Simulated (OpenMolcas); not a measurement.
**Fe²⁺ among point charges: CASSCF and CASPT2 levels and susceptibility**

How does a field of 6 point charges split the states of Fe²⁺, and what χT follows?

Method: state-averaged CASSCF and CASPT2, spin-orbit coupling by RASSI with atomic mean-field integrals. Code: OpenMolcas 26.06.

### Step 1. What is computed

```
Species                           : Fe²⁺ (iron, Z = 26, 24 electrons)
Basis                             : ANO-RCC-VDZP [5s4p2d1f], 34 functions
Scalar Hamiltonian                : DKH2, point nucleus
Inactive shells                   : 1s 2s 2p 3s 3p
Active space                      : 6 electrons in 5 orbitals (3d)
Some configurations of this space : 3d⁶
Orbitals                          : optimised for each spin and parity, averaged over all roots
```

Outer shells as boxes (Hund's rule):

3d6
```
3d [↑↓][↑ ][↑ ][↑ ][↑ ]
```

The ion sits among 6 point charges of -1.5 e arranged as an octahedron (Oh), 2.07 Å from the ion.

The work runs as a chain of OpenMolcas steps in one folder; each step below is one input file. Labels, J, g values, rates, χT and fits are worked out afterwards by a script from the matrices that RASSI stores. The input lists half of the charges; inversion (Group=XYZ) makes the rest.

### Step 2. GATEWAY and SEWARD: basis and integrals

a.inp

```
&GATEWAY
Coord
1

Fe 0.0 0.0 0.0
Basis=ANO-RCC-VDZP
Group=XYZ
NoMove
AngMom=0.0 0.0 0.0
AMFI
XField
3 Angstrom 0
2.070000 0.000000 0.000000 -1.500000
0.000000 2.070000 0.000000 -1.500000
0.000000 0.000000 2.070000 -1.500000
&SEWARD
```

Launch:

```
$ OMP_NUM_THREADS=1 MOLCAS_MEM=1689 MOLCAS_PROJECT=a pymolcas a.inp > a.log
```

The log of the run:

```text
Basis set label: FE.ANO-RCC...5S4P2D1F.

      Electronic valence basis set:
      ------------------
      Associated Effective Charge  26.000000 au
      Associated Actual Charge     26.000000 au
      Nuclear Model: Point charge

      Shell  nPrim  nBasis  Cartesian Spherical Contaminant
         s      21       5        X
         p      15       4        X
         d      10       2                 X
         f       6       1                 X
                  Relativistic Douglas-Kroll-Hess integrals:
                    - DKH order of Hamiltonian: 2
                    - DKH order of Properties : 0
                  Atomic mean-field integrals
```

### Step 3. CASSCF: quintets of even parity, 5 roots

a.inp

```
&RASSCF
FileOrb=start.orb
Symmetry=1
Spin=5
nActEl=6 0 0
Inactive=3 6
Ras2=5 0
CIRoot=5 5 1
SDav=5
CIMx=300
Iter=120 100
PrWF=0.3
OrbListing=Nothing
MaxOrb=0
>>> COPY $Project.JobIph JOB001
```

Launch:

```
$ OMP_NUM_THREADS=1 MOLCAS_MEM=1689 MOLCAS_PROJECT=a pymolcas a.inp > a.log
```

start.orb holds the contracted functions of the basis, ordered by shell, or the orbitals of the step before.

The log of the run, shortened:

```text
[...]
      Number of active orbitals                  5
[...]
      Spin quantum number                      2.0
[...]
      Active orbitals                            5   0
[...]
      Number of CSFs                             5
      Number of root(s) required                 5
[...]
      Convergence after  9 iterations
[...]
      Natural orbitals and occupation numbers for root  1
      sym 1:   1.000000   1.000000   1.000000   2.000000   1.000000
      Natural orbitals and occupation numbers for root  2
      sym 1:   1.000000   2.000000   1.000000   1.000000   1.000000
      Natural orbitals and occupation numbers for root  3
      sym 1:   2.000000   1.000000   1.000000   1.000000   1.000000
::    RASSCF root number  1 Total energy:  -1275.13073594
::    RASSCF root number  2 Total energy:  -1275.13073594
::    RASSCF root number  3 Total energy:  -1275.13073594
::    RASSCF root number  4 Total energy:  -1275.11114242
::    RASSCF root number  5 Total energy:  -1275.11114242
```

### Step 4. Reference wave functions, triplets of even parity, 45 roots

a.inp

```
&RASSCF
FileOrb=start.orb
Symmetry=1
Spin=3
nActEl=6 0 0
Inactive=3 6
Ras2=5 0
CIRoot=45 45 1
SDav=45
CIMx=300
Iter=120 100
PrWF=0.3
OrbListing=Nothing
MaxOrb=0
>>> COPY $Project.JobIph JOB002
```

The log of the run, shortened:

```text
[...]
      Number of active orbitals                  5
[...]
      Spin quantum number                      1.0
[...]
      Active orbitals                            5   0
[...]
      Number of CSFs                            45
      Number of root(s) required                45
[...]
      Convergence after  7 iterations
[...]
      Natural orbitals and occupation numbers for root  1
      sym 1:   0.389424   0.863447   1.818801   1.259118   1.669211
      Natural orbitals and occupation numbers for root  2
      sym 1:   0.866674   0.386369   1.818899   1.671818   1.256240
      Natural orbitals and occupation numbers for root  3
      sym 1:   0.218833   1.040828   1.120176   1.807944   1.812219
::    RASSCF root number  1 Total energy:  -1275.03686241
::    RASSCF root number  2 Total energy:  -1275.03686241
::    RASSCF root number  3 Total energy:  -1275.03686241
[...]
::    RASSCF root number 27 Total energy:  -1274.98670074
::    RASSCF root number 28 Total energy:  -1274.98347182
::    RASSCF root number 29 Total energy:  -1274.98347182
::    RASSCF root number 30 Total energy:  -1274.98347182
```

### Step 5. CASSCF: singlets of even parity, 50 roots

a.inp

```
&RASSCF
FileOrb=start.orb
Symmetry=1
Spin=1
nActEl=6 0 0
Inactive=3 6
Ras2=5 0
CIRoot=50 50 1
SDav=50
CIMx=300
Iter=120 100
PrWF=0.3
OrbListing=Nothing
MaxOrb=0
>>> COPY $Project.JobIph JOB003
```

The log of the run, shortened:

```text
[...]
      Number of active orbitals                  5
[...]
      Spin quantum number                      0.0
[...]
      Active orbitals                            5   0
[...]
      Number of CSFs                            50
      Number of root(s) required                50
[...]
      Convergence after  7 iterations
[...]
      Natural orbitals and occupation numbers for root  1
      sym 1:   1.898477   0.152284   1.898477   1.898477   0.152284
      Natural orbitals and occupation numbers for root  2
      sym 1:   0.808760   0.325516   1.726506   1.931802   1.207417
      Natural orbitals and occupation numbers for root  3
      sym 1:   1.930647   0.433586   1.610997   1.324094   0.700676
::    RASSCF root number  1 Total energy:  -1274.99939243
::    RASSCF root number  2 Total energy:  -1274.98977710
::    RASSCF root number  3 Total energy:  -1274.98977710
[...]
::    RASSCF root number 27 Total energy:  -1274.91524465
::    RASSCF root number 28 Total energy:  -1274.91524465
::    RASSCF root number 29 Total energy:  -1274.89639248
::    RASSCF root number 30 Total energy:  -1274.89256978
```

### Step 6. RASSI: spin-orbit coupling between the states

a.inp

```
&RASSI
NrOfJobIphs=3 5 45 50
1 2 3 4 5
1 2 3 4 5 6 7 8 9 10 11 12 13 14 15 16 17 18 19 20 21 22 23 24 25 26 27
28 29 30 31 32 33 34 35 36 37 38 39 40 41 42 43 44 45
1 2 3 4 5 6 7 8 9 10 11 12 13 14 15 16 17 18 19 20 21 22 23 24 25 26 27
28 29 30 31 32 33 34 35 36 37 38 39 40 41 42 43 44 45 46 47 48 49 50
IphNames
JOB001
JOB002
JOB003
EJob
SpinOrbit
DIPRint=1.0
SOCoupling=1000.0
Subsets=2
Property=9
'ANGMOM' 1 'ANGMOM' 2 'ANGMOM' 3 'MLTPL  1' 1 'MLTPL  1' 2 'MLTPL  1' 3
'AMFI' 1 'AMFI' 2 'AMFI' 3
SOProperty=3
'ANGMOM' 1 'ANGMOM' 2 'ANGMOM' 3
```

The log of the run, shortened:

```text
SPIN-FREE ENERGIES:
  (Shifted by EMIN (a.u.) =      -1275.1307359397)
 SF State       Relative EMIN(au)   Rel lowest level(eV)    D:o, cm**(-1)      L_eff
     1             0.0000000000        0.0000000000              0.0000         2.0
     2             0.0000000000        0.0000000000              0.0000         2.0
     3             0.0000000000        0.0000000000              0.0000         2.0
     4             0.0195935160        0.5331667324           4300.2797         2.0
     5             0.0195935160        0.5331667324           4300.2797         2.0
     6             0.0938735335        2.5544289796          20602.8592         4.4
     7             0.0938735335        2.5544289796          20602.8592         4.4
     8             0.0938735335        2.5544289796          20602.8592         4.4
     9             0.1002254469        2.7272733472          21996.9430         4.8
    10             0.1002254469        2.7272733472          21996.9430         4.8
[...]
Eigenvalues of complex Hamiltonian:
   -----------------------------------
  (Shifted by EMIN (a.u.) =      -1275.1307359397)
 SO State       Relative EMIN(au)   Rel lowest level(eV)    D:o, cm**(-1)     J-value
     1            -0.0015933863        0.0000000000              0.0000         2.9
     2            -0.0015933863        0.0000000000              0.0000         3.3
     3            -0.0015933863        0.0000000000              0.0000         2.9
     4            -0.0007443785        0.0231026788            186.3357         2.5
     5            -0.0007443785        0.0231026788            186.3357         2.9
     6            -0.0006598347        0.0254032324            204.8909         2.3
     7            -0.0006598347        0.0254032324            204.8909         2.8
     8            -0.0006598347        0.0254032324            204.8909         2.8
     9             0.0004860095        0.0565832413            456.3746         2.2
    10             0.0006951631        0.0622746006            502.2785         2.0
    11             0.0006951631        0.0622746006            502.2785         2.0
[...]
```

These steps took 20 s in all on 1 thread of Arm Neoverse V2, shared host.

Spin-free states, with their symmetry labels:

```csv
state,degeneracy,E (cm-1),free-ion L (%)
5T2,3,0,D (100)
5E,2,4300,D (100)
3T1,3,20603,H (74)
3T2,3,21997,H (87)
3T1,3,23332,H (66)
3E,2,24659,H (90)
3T1,3,25911,P (66)
3T2,3,26648,G (53)
3A2,1,28121,F (100)
3T1,3,28350,F (44)
3T2,3,28563,F (52)
1A1,1,28827,I (54)
3E,2,30032,G (88)
1T1,3,30937,I (71)
3A1,1,31612,G (100)
3T1,3,32321,G (62)
1T2,3,33043,I (97)
1E,2,34767,G (64)
1A1,1,35451,G (44)
1A2,1,35966,I (99)
1T2,3,36130,I (84)
1T1,3,36469,G (71)
3T2,3,37058,D (97)
1E,2,38090,I (62)
```

With spin-orbit coupling:

```tsv
E (cm-1)	Degeneracy	Label	2S+1
0.0	3	T2	5
186.3	2	E	5
204.9	3	T1	5
456.4	1	A1	5
502.3	3	T1	5
533.6	3	T2	5
4633	1	A2	5
4645	3	T2	5
4656	2	E	5
4669	3	T1	5
4682	1	A1	5
20739	2	E	3
20767	3	T2	3
21071	3	T1	3
21074	1	A1	3
22177	1	A2	3
22252	3	T2	3
22344	3	T1	3
22407	2	E	3
23592	3	T1	3
23593	2	E	3
23621	3	T2	3
23656	1	A1	3
24927	3	T1	3
```

The table of states holds 24 of 43 computed; the rest, higher up, is left out.

Powder χT (cm³ K/mol): 3.24 at 2 K, 3.28 at 5 K, 3.34 at 10 K, 3.46 at 20 K, 3.82 at 50 K, 4.20 at 100 K, 4.32 at 150 K, 4.32 at 200 K, 4.29 at 250 K, 4.24 at 300 K.

Orbitals of the lowest block (energies include the constant potential of the surroundings):

```csv
shell,space,energy (hartree),mean occupation,⟨r²⟩ (bohr²)
1s,inactive,-262.0379,2.000,0.00455
2s,inactive,-30.7961,2.000,0.0831
2p,inactive,-25.8670,6.000,0.0677
3s,inactive,-2.6309,2.000,0.759
3p,inactive,-1.1458,6.000,0.874
3d,RAS2,,6.000,1.51
```

(Continued in part 2 of 2.)
